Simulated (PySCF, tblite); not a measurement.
# C₆F₆: changes of charge

Wanted: changes of charge for C₆F₆ (`Fc1c(F)c(F)c(F)c(F)c1F`).

Programs: tblite 0.8.0 and PySCF 2.14.0, with routines of our own; each step states its level. All values are computed. Atoms count from 0.

## 1. The system as given

12 atoms, charge 0, multiplicity 1; geometry from: start built from the parent or by distance geometry.

## 2. Optimising the geometry with GFN2-xTB

What the job is given:

```
{"job": {"kind": "relax", "xc": "GFN2-xTB", "basis": "xTB"}, "charge": 0, "multiplicity": 1}
F      2.686100     0.502400     0.121700
C      1.333700     0.303000     0.042600
C      0.946200    -1.044900    -0.007600
F      1.839400    -2.045800    -0.042200
C     -0.424400    -1.314200    -0.064400
F     -0.800900    -2.600500    -0.157200
C     -1.340200    -0.249800    -0.074800
F     -2.662000    -0.526600    -0.123300
C     -0.940600     1.047500     0.009500
F     -1.902700     2.019000     0.023100
C      0.402700     1.315600     0.068800
F      0.865100     2.592800     0.151600
```

Started as:

```bash
> OMP_NUM_THREADS=1 python redox_run.py task.json out
```

This one command runs all jobs of the session in turn.

The log of the run:

```text
step      E/eV     max force
  0   -1120.52388    2.396
  1   -1120.66160    1.516
  2   -1120.69366    0.436
  3   -1120.70756    0.478
  4   -1120.72448    0.300
  5   -1120.72874    0.164
  6   -1120.73096    0.152
  7   -1120.73222    0.149
  8   -1120.73315    0.095
  9   -1120.73356    0.049
 10   -1120.73387    0.053
 11   -1120.73411    0.047
 12   -1120.73424    0.028
 13   -1120.73428    0.012
 14   -1120.73429    0.013
 15   -1120.73431    0.013
 16   -1120.73431    0.008
```

The steps of the relaxation:

| step | energy from step 0 (eV) | largest force (eV/Å) |
| --- | --- | --- |
| 0 | 0.0000 | 2.3958 |
| 1 | -0.1377 | 1.5158 |
| 2 | -0.1698 | 0.4363 |
| 3 | -0.1837 | 0.4781 |
| 4 | -0.2006 | 0.3000 |
| 5 | -0.2049 | 0.1644 |
| 6 | -0.2071 | 0.1520 |
| 7 | -0.2083 | 0.1494 |
| 8 | -0.2093 | 0.0951 |
| 9 | -0.2097 | 0.0492 |
| 10 | -0.2100 | 0.0533 |
| 11 | -0.2102 | 0.0467 |
| 12 | -0.2104 | 0.0279 |
| 13 | -0.2104 | 0.0117 |
| 14 | -0.2104 | 0.0126 |
| 15 | -0.2104 | 0.0128 |
| 16 | -0.2104 | 0.0077 |

Close pairs (by a distance rule), those that changed most:

| bond | before (Å) | after (Å) | change (Å) |
| --- | --- | --- | --- |
| F0–C1 | 1.369 | 1.330 | -0.040 |
| C8–F9 | 1.367 | 1.329 | -0.038 |
| C6–C8 | 1.360 | 1.393 | +0.033 |
| C10–F11 | 1.361 | 1.329 | -0.031 |
| C6–F7 | 1.351 | 1.329 | -0.022 |
| C8–C10 | 1.371 | 1.393 | +0.022 |
| C1–C10 | 1.376 | 1.393 | +0.017 |
| C4–F5 | 1.343 | 1.330 | -0.014 |

The end geometry stands in the next job.

## 3. Harmonic vibrations with GFN2-xTB

What the job is given:

```
{"job": {"kind": "ir", "xc": "GFN2-xTB", "basis": "xTB"}, "charge": 0, "multiplicity": 1}
F      2.661429     0.560788     0.117327
C      1.361760     0.286903     0.058022
C      0.931854    -1.035906    -0.019768
F      1.821509    -2.023952    -0.034794
C     -0.429946    -1.323073    -0.081300
F     -0.841026    -2.585432    -0.153699
C     -1.361435    -0.287316    -0.066407
F     -2.661269    -0.560078    -0.126141
C     -0.931292     1.035394     0.010275
F     -1.820202     2.023831     0.024168
C      0.430266     1.322578     0.072963
F      0.840749     2.584891     0.147300
```

The log of the run:

```text
mode    cm-1     km/mol
  1     117.7      0.00
  2     117.7      0.00
  3     172.0      0.00
  4     211.3     30.00
  5     236.5      0.00
  6     236.6      0.00
  7     245.0      0.00
  8     302.9      6.76
  9     303.0      6.77
 10     406.8      0.00
 11     406.9      0.00
 12     409.8      0.00
 13     409.9      0.00
 14     560.3      0.00
 15     571.5      0.00
 16     579.3      0.00
 17     579.4      0.00
 18     613.4      0.00
 19     726.2      0.00
 20     974.7    293.60
 21     974.7    293.72
 22    1125.7      0.00
 23    1125.9      0.00
 24    1227.6      0.00
 25    1286.1      0.00
 26    1472.4      1.39
 27    1477.0    432.61
 28    1477.2    431.79
 29    1561.9      0.00
 30    1562.0      0.00
ZPE 128.427  H(298)-E 157.325  G(298)-E 41.357 kJ/mol  S 388.96 J/(mol K)
```

Which atoms move in the most intense modes:

| cm⁻¹ | km/mol | atoms |
| --- | --- | --- |
| 211 | 30.0 | C8 10 %, C10 10 %, C6 10 %, C1 10 % |
| 303 | 6.8 | F5 19 %, F11 19 %, F3 18 %, F9 18 % |
| 303 | 6.8 | F0 23 %, F7 23 %, F3 11 %, F9 11 % |
| 975 | 293.7 | C4 17 %, C10 17 %, F3 11 %, F9 11 % |
| 975 | 293.6 | F5 14 %, F11 14 %, C2 13 %, C8 13 % |
| 1472 | 1.4 | C2 16 %, C4 15 %, C1 15 %, C6 13 % |
| 1477 | 432.6 | C6 22 %, C1 20 %, C8 16 %, C2 14 % |
| 1477 | 431.8 | C10 22 %, C4 19 %, C8 17 %, C2 15 % |

## 4. Relaxing the molecule at PBE0-D3(BJ)/ma-def2-SVP

Settings changed since step 3:

```diff
@@ -1,2 +1,2 @@
-{"job": {"kind": "ir", "xc": "GFN2-xTB", "basis": "xTB"}, "charge": 0, "multiplicity": 1}
+{"job": {"xc": "PBE0", "basis": "ma-def2-SVP", "d3": "d3bj", "grid": 1, "kind": "geom"}, "charge": 0, "multiplicity": 1}
 F      2.661429     0.560788     0.117327
```

The log of the run:

```text
step   0  E = -826.22648196  max force = 0.009730
step   1  E = -826.22701979  max force = 0.002032
step   2  E = -826.22704587  max force = 0.002190
step   3  E = -826.22708093  max force = 0.000738
step   4  E = -826.22709154  max force = 0.000660
step   5  E = -826.22710547  max force = 0.000621
step   6  E = -826.22714014  max force = 0.001042
step   7  E = -826.22714801  max force = 0.000367
optimisation converged
```

Wall time 5 min (1 thread of Arm Neoverse N1, shared host); peak memory 0.94 GiB.

Relaxation path:

| step | energy from step 0 (eV) | largest force component (eV/Å) |
| --- | --- | --- |
| 0 | 0.0000 | 0.5003 |
| 1 | -0.0146 | 0.1045 |
| 2 | -0.0153 | 0.1126 |
| 3 | -0.0163 | 0.0379 |
| 4 | -0.0166 | 0.0339 |
| 5 | -0.0170 | 0.0319 |
| 6 | -0.0179 | 0.0536 |
| 7 | -0.0181 | 0.0189 |

Close pairs (by a distance rule), those that changed most:

| bond | before (Å) | after (Å) | change (Å) |
| --- | --- | --- | --- |
| C2–F3 | 1.330 | 1.319 | -0.011 |
| F0–C1 | 1.330 | 1.319 | -0.011 |
| C6–F7 | 1.329 | 1.319 | -0.011 |
| C8–F9 | 1.329 | 1.319 | -0.011 |
| C4–F5 | 1.330 | 1.319 | -0.010 |
| C10–F11 | 1.329 | 1.319 | -0.010 |
| C6–C8 | 1.393 | 1.395 | +0.002 |
| C1–C2 | 1.393 | 1.394 | +0.001 |

The end geometry stands in the next job.

| at the end point | value |
| --- | --- |
| point group (found at 0.08 Å tolerance) | D6h |
| rotational constants (GHz, main isotopes) | 1.034, 1.031, 0.516 |
| dipole moment (D) | 0.00 |

## 5. Single point (C6F6): wB97X-D3(BJ)/ma-def2-SVP

Geometry: PBE0-D3(BJ)/ma-def2-SVP.

What the job is given:

```
{"job": {"kind": "sp", "xc": "wB97X", "basis": "ma-def2-SVP", "d3": "d3bj", "grid": 2}, "charge": 0, "multiplicity": 1}
F      2.600107     0.774534    -0.004926
C      1.336654     0.396370    -0.004551
C      1.011082    -0.959309    -0.011032
F      1.967650    -1.867126    -0.017285
C     -0.325354    -1.356068    -0.011090
F     -0.634143    -2.638719    -0.017701
C     -1.336371    -0.396882    -0.004108
F     -2.599799    -0.775202    -0.003711
C     -1.011255     0.959182     0.002370
F     -1.966503     1.868484     0.008655
C      0.325226     1.355478     0.002398
F      0.635041     2.637904     0.008974
```

The log of the run:

```text
coarse grid: 13032 points
cycle   1  E = -826.8169920951  dE =  2.983e+00  |g| = 1.069e+00  |ddm| = 2.060e+01
cycle   2  E = -826.7962254971  dE =  2.077e-02  |g| = 1.222e+00  |ddm| = 2.599e+01
cycle   3  E = -827.0401014659  dE = -2.439e-01  |g| = 1.164e-01  |ddm| = 1.355e+01
cycle   4  E = -827.0423048766  dE = -2.203e-03  |g| = 1.812e-02  |ddm| = 1.167e+00
cycle   5  E = -827.0424140446  dE = -1.092e-04  |g| = 2.863e-03  |ddm| = 3.553e-01
cycle   6  E = -827.0424165827  dE = -2.538e-06  |g| = 5.924e-04  |ddm| = 2.052e-02
final grid: 136872 points
cycle   7  E = -827.1614136651  dE = -3.140e-05  |g| = 7.455e-03  |ddm| = 8.477e-01
cycle   8  E = -827.1614112990  dE =  2.366e-06  |g| = 8.374e-03  |ddm| = 5.738e-02
cycle   9  E = -827.1614218842  dE = -1.059e-05  |g| = 3.692e-04  |ddm| = 6.819e-02
cycle  10  E = -827.1614219120  dE = -2.771e-08  |g| = 8.174e-05  |ddm| = 4.914e-03
cycle  11  E = -827.1614219138  dE = -1.808e-09  |g| = 1.897e-05  |ddm| = 8.826e-04
converged SCF energy = -827.1614219138
```

It took 32 s on 1 thread of Arm Neoverse N1, shared host; peak memory 1 GiB.

## 6. Single point (C₆F₆+ (doublet)): wB97X-D3(BJ)/ma-def2-SVP

Geometry: PBE0-D3(BJ)/ma-def2-SVP, that of another charge or spin state.

Settings changed since step 5:

```diff
@@ -1,2 +1,2 @@
-{"job": {"kind": "sp", "xc": "wB97X", "basis": "ma-def2-SVP", "d3": "d3bj", "grid": 2}, "charge": 0, "multiplicity": 1}
+{"job": {"kind": "sp", "xc": "wB97X", "basis": "ma-def2-SVP", "d3": "d3bj", "grid": 2}, "charge": 1, "multiplicity": 2}
 F      2.600107     0.774534    -0.004926
```

The log of the run:

```text
final grid: 136872 points
cycle   1  E = -826.7695241585  dE = -1.912e-02  |g| = 1.575e-01  |ddm| = 4.051e+00
cycle   2  E = -826.7706581235  dE = -1.134e-03  |g| = 1.660e-01  |ddm| = 2.915e+00
cycle   3  E = -826.7805507835  dE = -9.893e-03  |g| = 2.383e-02  |ddm| = 1.303e+00
cycle   4  E = -826.7808077817  dE = -2.570e-04  |g| = 7.435e-03  |ddm| = 2.109e-01
cycle   5  E = -826.7808943805  dE = -8.660e-05  |g| = 4.413e-03  |ddm| = 3.202e-02
cycle   6  E = -826.7809322564  dE = -3.788e-05  |g| = 1.351e-03  |ddm| = 3.545e-02
cycle   7  E = -826.7809343769  dE = -2.120e-06  |g| = 6.437e-04  |ddm| = 1.060e-02
cycle   8  E = -826.7809347545  dE = -3.775e-07  |g| = 9.828e-05  |ddm| = 8.266e-03
cycle   9  E = -826.7809347899  dE = -3.538e-08  |g| = 7.824e-05  |ddm| = 1.053e-03
cycle  10  E = -826.7809348033  dE = -1.345e-08  |g| = 5.504e-05  |ddm| = 3.482e-04
cycle  11  E = -826.7809348278  dE = -2.445e-08  |g| = 6.081e-05  |ddm| = 4.820e-04
cycle  12  E = -826.7809348433  dE = -1.559e-08  |g| = 5.988e-05  |ddm| = 2.210e-04
cycle  13  E = -826.7809348271  dE =  1.628e-08  |g| = 6.027e-05  |ddm| = 2.413e-04
cycle  14  E = -826.7809348152  dE =  1.182e-08  |g| = 6.017e-05  |ddm| = 1.689e-04
cycle  15  E = -826.7809348130  dE =  2.271e-09  |g| = 6.016e-05  |ddm| = 3.240e-05
converged SCF energy = -826.7809348130
```

Run time: 82 s. Hardware: 1 thread of Arm Neoverse N1, shared host; peak memory 1.2 GiB.

## 7. Optimising the geometry with GFN2-xTB

This step treats C6F6+ (doublet), labelled `F[C]1C(=[F+])C(F)=C(F)C(F)=C1F` (the label fixes atoms and charge, not where charge and spin sit).

What the job is given:

```
{"job": {"kind": "relax", "xc": "GFN2-xTB", "basis": "xTB"}, "charge": 1, "multiplicity": 2}
F      2.616400     0.768400    -0.010200
C      1.325900     0.405000    -0.027600
C      1.028500    -0.966900    -0.007800
F      1.965200    -1.852500    -0.037900
C     -0.328600    -1.359900     0.000200
F     -0.645100    -2.640400    -0.026500
C     -1.335900    -0.391100    -0.015100
F     -2.588400    -0.766200     0.001300
C     -1.002200     0.952300     0.001100
F     -1.975900     1.865800     0.014000
C      0.318300     1.351500    -0.004500
F      0.626600     2.631200     0.008800
```

The log of the run:

```text
step      E/eV     max force
  0   -1104.93509    2.498
  1   -1105.03917    0.987
  2   -1105.06448    0.227
  3   -1105.06789    0.144
  4   -1105.07116    0.053
  5   -1105.07133    0.038
  6   -1105.07157    0.043
  7   -1105.07173    0.029
  8   -1105.07178    0.015
  9   -1105.07181    0.014
 10   -1105.07183    0.012
 11   -1105.07184    0.007
```

Relaxation path:

| step | energy from step 0 (eV) | largest force (eV/Å) |
| --- | --- | --- |
| 0 | 0.0000 | 2.4979 |
| 1 | -0.1041 | 0.9873 |
| 2 | -0.1294 | 0.2275 |
| 3 | -0.1328 | 0.1440 |
| 4 | -0.1361 | 0.0527 |
| 5 | -0.1362 | 0.0382 |
| 6 | -0.1365 | 0.0435 |
| 7 | -0.1366 | 0.0287 |
| 8 | -0.1367 | 0.0149 |
| 9 | -0.1367 | 0.0137 |
| 10 | -0.1367 | 0.0122 |
| 11 | -0.1368 | 0.0071 |

Close pairs (by a distance rule), those that changed most:

| bond | before (Å) | after (Å) | change (Å) |
| --- | --- | --- | --- |
| F0–C1 | 1.341 | 1.302 | -0.039 |
| C8–C10 | 1.380 | 1.413 | +0.034 |
| C8–F9 | 1.335 | 1.302 | -0.033 |
| C1–C10 | 1.383 | 1.413 | +0.031 |
| C6–C8 | 1.384 | 1.414 | +0.029 |
| C4–F5 | 1.319 | 1.302 | -0.017 |
| C4–C6 | 1.398 | 1.414 | +0.016 |
| C10–F11 | 1.316 | 1.302 | -0.014 |

The end geometry stands in the next job.

## 8. Harmonic vibrations with GFN2-xTB

What the job is given:

```
{"job": {"kind": "ir", "xc": "GFN2-xTB", "basis": "xTB"}, "charge": 1, "multiplicity": 2}
F      2.603313     0.771640    -0.015949
C      1.355028     0.401949    -0.012714
C      1.025986    -0.972768    -0.020748
F      1.971969    -1.867187    -0.031767
C     -0.328810    -1.375293    -0.015867
F     -0.632832    -2.641320    -0.020482
C     -1.354258    -0.402417    -0.004893
F     -2.602409    -0.772910    -0.000933
C     -1.025272     0.972431     0.002555
F     -1.970792     1.867469     0.011963
C      0.329725     1.374778    -0.000859
F      0.633083     2.640902     0.005633
```

The log of the run:

```text
mode    cm-1     km/mol
  1     106.6      0.00
  2     106.7      0.00
  3     152.3      0.00
  4     206.7     26.64
  5     230.6      0.00
  6     230.7      0.00
  7     248.5      0.00
  8     307.3     12.15
  9     307.5     12.30
 10     382.2      0.00
 11     382.4      0.00
 12     396.5      0.00
 13     396.6      0.00
 14     565.4      0.00
 15     569.1      0.00
 16     590.0      0.00
 17     590.3      0.00
 18     648.5      0.00
 19     737.8      0.01
 20     997.6    100.80
 21     997.8     98.95
 22    1167.2      0.00
 23    1167.2      0.00
 24    1271.0      0.00
 25    1285.4      0.00
 26    1297.1      0.01
 27    1297.7      0.01
 28    1443.7    693.92
 29    1444.4    693.15
 30    1477.0      0.03
ZPE 125.620  H(298)-E 154.837  G(298)-E 36.339 kJ/mol  S 397.45 J/(mol K)
```

Which atoms move in the most intense modes:

| cm⁻¹ | km/mol | atoms |
| --- | --- | --- |
| 207 | 26.6 | C1 10 %, C2 10 %, C6 10 %, C10 10 % |
| 307 | 12.2 | F5 21 %, F11 21 %, F9 16 %, F3 16 % |
| 308 | 12.3 | F7 22 %, F0 22 %, F3 13 %, F9 13 % |
| 998 | 100.8 | C6 17 %, C1 17 %, C8 12 %, C2 12 % |
| 998 | 99.0 | C4 19 %, C10 19 %, F7 11 %, F0 11 % |
| 1444 | 693.9 | C6 21 %, C1 21 %, C8 16 %, C2 16 % |
| 1444 | 693.1 | C10 22 %, C4 22 %, C2 13 %, C8 13 % |

## 9. Relaxing the molecule at PBE0-D3(BJ)/ma-def2-SVP

This step treats C6F6+ (doublet), labelled `F[C]1C(=[F+])C(F)=C(F)C(F)=C1F` (the label fixes atoms and charge, not where charge and spin sit).

Settings changed since step 8:

```diff
@@ -1,2 +1,2 @@
-{"job": {"kind": "ir", "xc": "GFN2-xTB", "basis": "xTB"}, "charge": 1, "multiplicity": 2}
+{"job": {"xc": "PBE0", "basis": "ma-def2-SVP", "d3": "d3bj", "grid": 1, "kind": "geom"}, "charge": 1, "multiplicity": 2}
 F      2.603313     0.771640    -0.015949
```

The log of the run:

```text
step   0  E = -825.85929912  max force = 0.034674
step   1  E = -825.84731766  max force = 0.043084
step   2  E = -825.85498006  max force = 0.033601
step   3  E = -825.86387547  max force = 0.011862
step   4  E = -825.86461232  max force = 0.011712
step   5  E = -825.86519341  max force = 0.002580
step   6  E = -825.86523912  max force = 0.002097
step   7  E = -825.86529172  max force = 0.000766
step   8  E = -825.86530284  max force = 0.000852
step   9  E = -825.86530918  max force = 0.000477
step  10  E = -825.86530951  max force = 0.000234
optimisation converged
```

It took 15 min on 1 thread of Arm Neoverse N1, shared host; peak memory 1.1 GiB.

Relaxation path: (the energy doesn't fall at every step)

| step | energy from step 0 (eV) | largest force component (eV/Å) |
| --- | --- | --- |
| 0 | 0.0000 | 1.7830 |
| 1 | 0.3260 | 2.2155 |
| 2 | 0.1175 | 1.7278 |
| 3 | -0.1245 | 0.6100 |
| 4 | -0.1446 | 0.6023 |
| 5 | -0.1604 | 0.1327 |
| 6 | -0.1616 | 0.1078 |
| 7 | -0.1631 | 0.0394 |
| 8 | -0.1634 | 0.0438 |
| 9 | -0.1635 | 0.0245 |
| 10 | -0.1636 | 0.0120 |

Close pairs (by a distance rule), those that changed most:

| bond | before (Å) | after (Å) | change (Å) |
| --- | --- | --- | --- |
| C8–C10 | 1.413 | 1.376 | -0.037 |
| C2–C4 | 1.413 | 1.376 | -0.037 |
| C6–F7 | 1.302 | 1.277 | -0.025 |
| F0–C1 | 1.302 | 1.277 | -0.025 |
| C1–C10 | 1.413 | 1.433 | +0.020 |
| C4–C6 | 1.414 | 1.433 | +0.020 |
| C1–C2 | 1.414 | 1.432 | +0.018 |
| C6–C8 | 1.414 | 1.432 | +0.018 |

The next job starts from the end point, and lists it.

| at the end point | value |
| --- | --- |
| point group (found at 0.08 Å tolerance) | D2h |
| rotational constants (GHz, main isotopes) | 1.050, 1.024, 0.519 |
| ⟨S²⟩ | 0.765 |

## 10. Single point (C₆F₆): wB97X-D3(BJ)/ma-def2-SVP

Geometry: PBE0-D3(BJ)/ma-def2-SVP, that of another charge or spin state.

What the job is given:

```
{"job": {"kind": "sp", "xc": "wB97X", "basis": "ma-def2-SVP", "d3": "d3bj", "grid": 2}, "charge": 0, "multiplicity": 1}
F     -0.061010     0.134059     2.644157
C     -0.030165     0.067723     1.369538
C      0.300841    -1.178672     0.748012
F      0.558403    -2.199901     1.495973
C      0.330051    -1.245107    -0.626470
F      0.616635    -2.332405    -1.261236
C      0.031697    -0.065668    -1.383959
F      0.062187    -0.132729    -2.658543
C     -0.299220     1.180755    -0.762516
F     -0.556845     2.202115    -1.510295
C     -0.328213     1.247238     0.612025
F     -0.614751     2.334281     1.247248
```

The log of the run:

```text
coarse grid: 13032 points
cycle   1  E = -826.8225540983  dE =  3.159e+00  |g| = 1.032e+00  |ddm| = 1.790e+01
cycle   2  E = -826.8232800211  dE = -7.259e-04  |g| = 1.123e+00  |ddm| = 2.082e+01
cycle   3  E = -827.0260738296  dE = -2.028e-01  |g| = 1.164e-01  |ddm| = 1.062e+01
cycle   4  E = -827.0282574964  dE = -2.184e-03  |g| = 1.722e-02  |ddm| = 9.452e-01
cycle   5  E = -827.0283569634  dE = -9.947e-05  |g| = 2.781e-03  |ddm| = 3.063e-01
cycle   6  E = -827.0283592068  dE = -2.243e-06  |g| = 7.693e-04  |ddm| = 2.151e-02
final grid: 136872 points
cycle   7  E = -827.1462932174  dE = -2.957e-05  |g| = 8.961e-03  |ddm| = 6.433e-01
cycle   8  E = -827.1462900545  dE =  3.163e-06  |g| = 1.006e-02  |ddm| = 8.689e-02
cycle   9  E = -827.1463052268  dE = -1.517e-05  |g| = 3.352e-04  |ddm| = 6.746e-02
cycle  10  E = -827.1463052525  dE = -2.574e-08  |g| = 1.113e-04  |ddm| = 4.521e-03
cycle  11  E = -827.1463052556  dE = -3.010e-09  |g| = 4.933e-05  |ddm| = 4.216e-04
converged SCF energy = -827.1463052556
```

It took 33 s on 1 thread of Arm Neoverse N1, shared host; peak memory 1 GiB.

## 11. Single point (C6F6+ (doublet), F[C]1C(=[F+])C(F)=C(F)C(F)=C1F): wB97X-D3(BJ)/ma-def2-SVP

Geometry: PBE0-D3(BJ)/ma-def2-SVP.

Settings changed since step 10:

```diff
@@ -1,2 +1,2 @@
-{"job": {"kind": "sp", "xc": "wB97X", "basis": "ma-def2-SVP", "d3": "d3bj", "grid": 2}, "charge": 0, "multiplicity": 1}
+{"job": {"kind": "sp", "xc": "wB97X", "basis": "ma-def2-SVP", "d3": "d3bj", "grid": 2}, "charge": 1, "multiplicity": 2}
 F     -0.061010     0.134059     2.644157
```

The log of the run:

```text
final grid: 136872 points
cycle   1  E = -826.7806927050  dE = -1.993e-02  |g| = 1.559e-01  |ddm| = 3.491e+00
cycle   2  E = -826.7826152050  dE = -1.922e-03  |g| = 1.569e-01  |ddm| = 2.351e+00
cycle   3  E = -826.7914223068  dE = -8.807e-03  |g| = 2.308e-02  |ddm| = 1.032e+00
cycle   4  E = -826.7916641346  dE = -2.418e-04  |g| = 6.840e-03  |ddm| = 1.839e-01
cycle   5  E = -826.7917394123  dE = -7.528e-05  |g| = 3.717e-03  |ddm| = 3.443e-02
cycle   6  E = -826.7917641333  dE = -2.472e-05  |g| = 1.206e-03  |ddm| = 2.867e-02
cycle   7  E = -826.7917653017  dE = -1.168e-06  |g| = 5.018e-04  |ddm| = 8.614e-03
cycle   8  E = -826.7917655073  dE = -2.056e-07  |g| = 6.399e-05  |ddm| = 5.350e-03
cycle   9  E = -826.7917655161  dE = -8.806e-09  |g| = 2.553e-05  |ddm| = 6.976e-04
converged SCF energy = -826.7917655161
```

It took 59 s on 1 thread of Arm Neoverse N1, shared host; peak memory 1.2 GiB.

## 12. Single point (C₆F₆): wB97X-D3(BJ)/ma-def2-SVP in dichloromethane

Geometry: PBE0-D3(BJ)/ma-def2-SVP.

What the job is given:

```
{"job": {"kind": "sp", "xc": "wB97X", "basis": "ma-def2-SVP", "d3": "d3bj", "grid": 2, "solvent": "dichloromethane"}, "charge": 0, "multiplicity": 1}
F      2.600107     0.774534    -0.004926
C      1.336654     0.396370    -0.004551
C      1.011082    -0.959309    -0.011032
F      1.967650    -1.867126    -0.017285
C     -0.325354    -1.356068    -0.011090
F     -0.634143    -2.638719    -0.017701
C     -1.336371    -0.396882    -0.004108
F     -2.599799    -0.775202    -0.003711
C     -1.011255     0.959182     0.002370
F     -1.966503     1.868484     0.008655
C      0.325226     1.355478     0.002398
F      0.635041     2.637904     0.008974
```

The log of the run:

```text
final grid: 136872 points
cycle   1  E = -827.1656454542  dE = -2.784e-04  |g| = 1.958e-02  |ddm| = 1.603e+00
cycle   2  E = -827.1656476424  dE = -2.188e-06  |g| = 2.135e-02  |ddm| = 3.072e-01
cycle   3  E = -827.1657224678  dE = -7.483e-05  |g| = 1.542e-03  |ddm| = 1.641e-01
cycle   4  E = -827.1657232246  dE = -7.568e-07  |g| = 4.237e-04  |ddm| = 8.685e-03
cycle   5  E = -827.1657233351  dE = -1.105e-07  |g| = 5.188e-05  |ddm| = 1.033e-02
cycle   6  E = -827.1657233366  dE = -1.499e-09  |g| = 1.104e-05  |ddm| = 1.476e-03
converged SCF energy = -827.1657233366
```

Wall time 26 s (1 thread of Arm Neoverse N1, shared host); peak memory 1.2 GiB.

## 13. Single point (C6F6+ (doublet), F[C]1C(=[F+])C(F)=C(F)C(F)=C1F): wB97X-D3(BJ)/ma-def2-SVP in dichloromethane

Geometry: PBE0-D3(BJ)/ma-def2-SVP.

What the job is given:

```
{"job": {"kind": "sp", "xc": "wB97X", "basis": "ma-def2-SVP", "d3": "d3bj", "grid": 2, "solvent": "dichloromethane"}, "charge": 1, "multiplicity": 2}
F     -0.061010     0.134059     2.644157
C     -0.030165     0.067723     1.369538
C      0.300841    -1.178672     0.748012
F      0.558403    -2.199901     1.495973
C      0.330051    -1.245107    -0.626470
F      0.616635    -2.332405    -1.261236
C      0.031697    -0.065668    -1.383959
F      0.062187    -0.132729    -2.658543
C     -0.299220     1.180755    -0.762516
F     -0.556845     2.202115    -1.510295
C     -0.328213     1.247238     0.612025
F     -0.614751     2.334281     1.247248
```

The log of the run:

```text
final grid: 136872 points
cycle   1  E = -826.8762210139  dE = -1.120e-03  |g| = 3.283e-02  |ddm| = 1.065e+00
cycle   2  E = -826.8761685759  dE =  5.244e-05  |g| = 3.739e-02  |ddm| = 5.975e-01
cycle   3  E = -826.8766266600  dE = -4.581e-04  |g| = 2.356e-03  |ddm| = 2.368e-01
cycle   4  E = -826.8766300491  dE = -3.389e-06  |g| = 7.684e-04  |ddm| = 2.015e-02
cycle   5  E = -826.8766306872  dE = -6.381e-07  |g| = 3.583e-04  |ddm| = 1.562e-02
cycle   6  E = -826.8766307541  dE = -6.698e-08  |g| = 1.044e-04  |ddm| = 1.851e-03
cycle   7  E = -826.8766307755  dE = -2.137e-08  |g| = 4.815e-05  |ddm| = 1.136e-03
cycle   8  E = -826.8766307786  dE = -3.051e-09  |g| = 1.907e-05  |ddm| = 3.075e-04
converged SCF energy = -826.8766307786
```

Wall time 54 s (1 thread of Arm Neoverse N1, shared host); peak memory 1.2 GiB.

(Continued in part 2 of 2.)
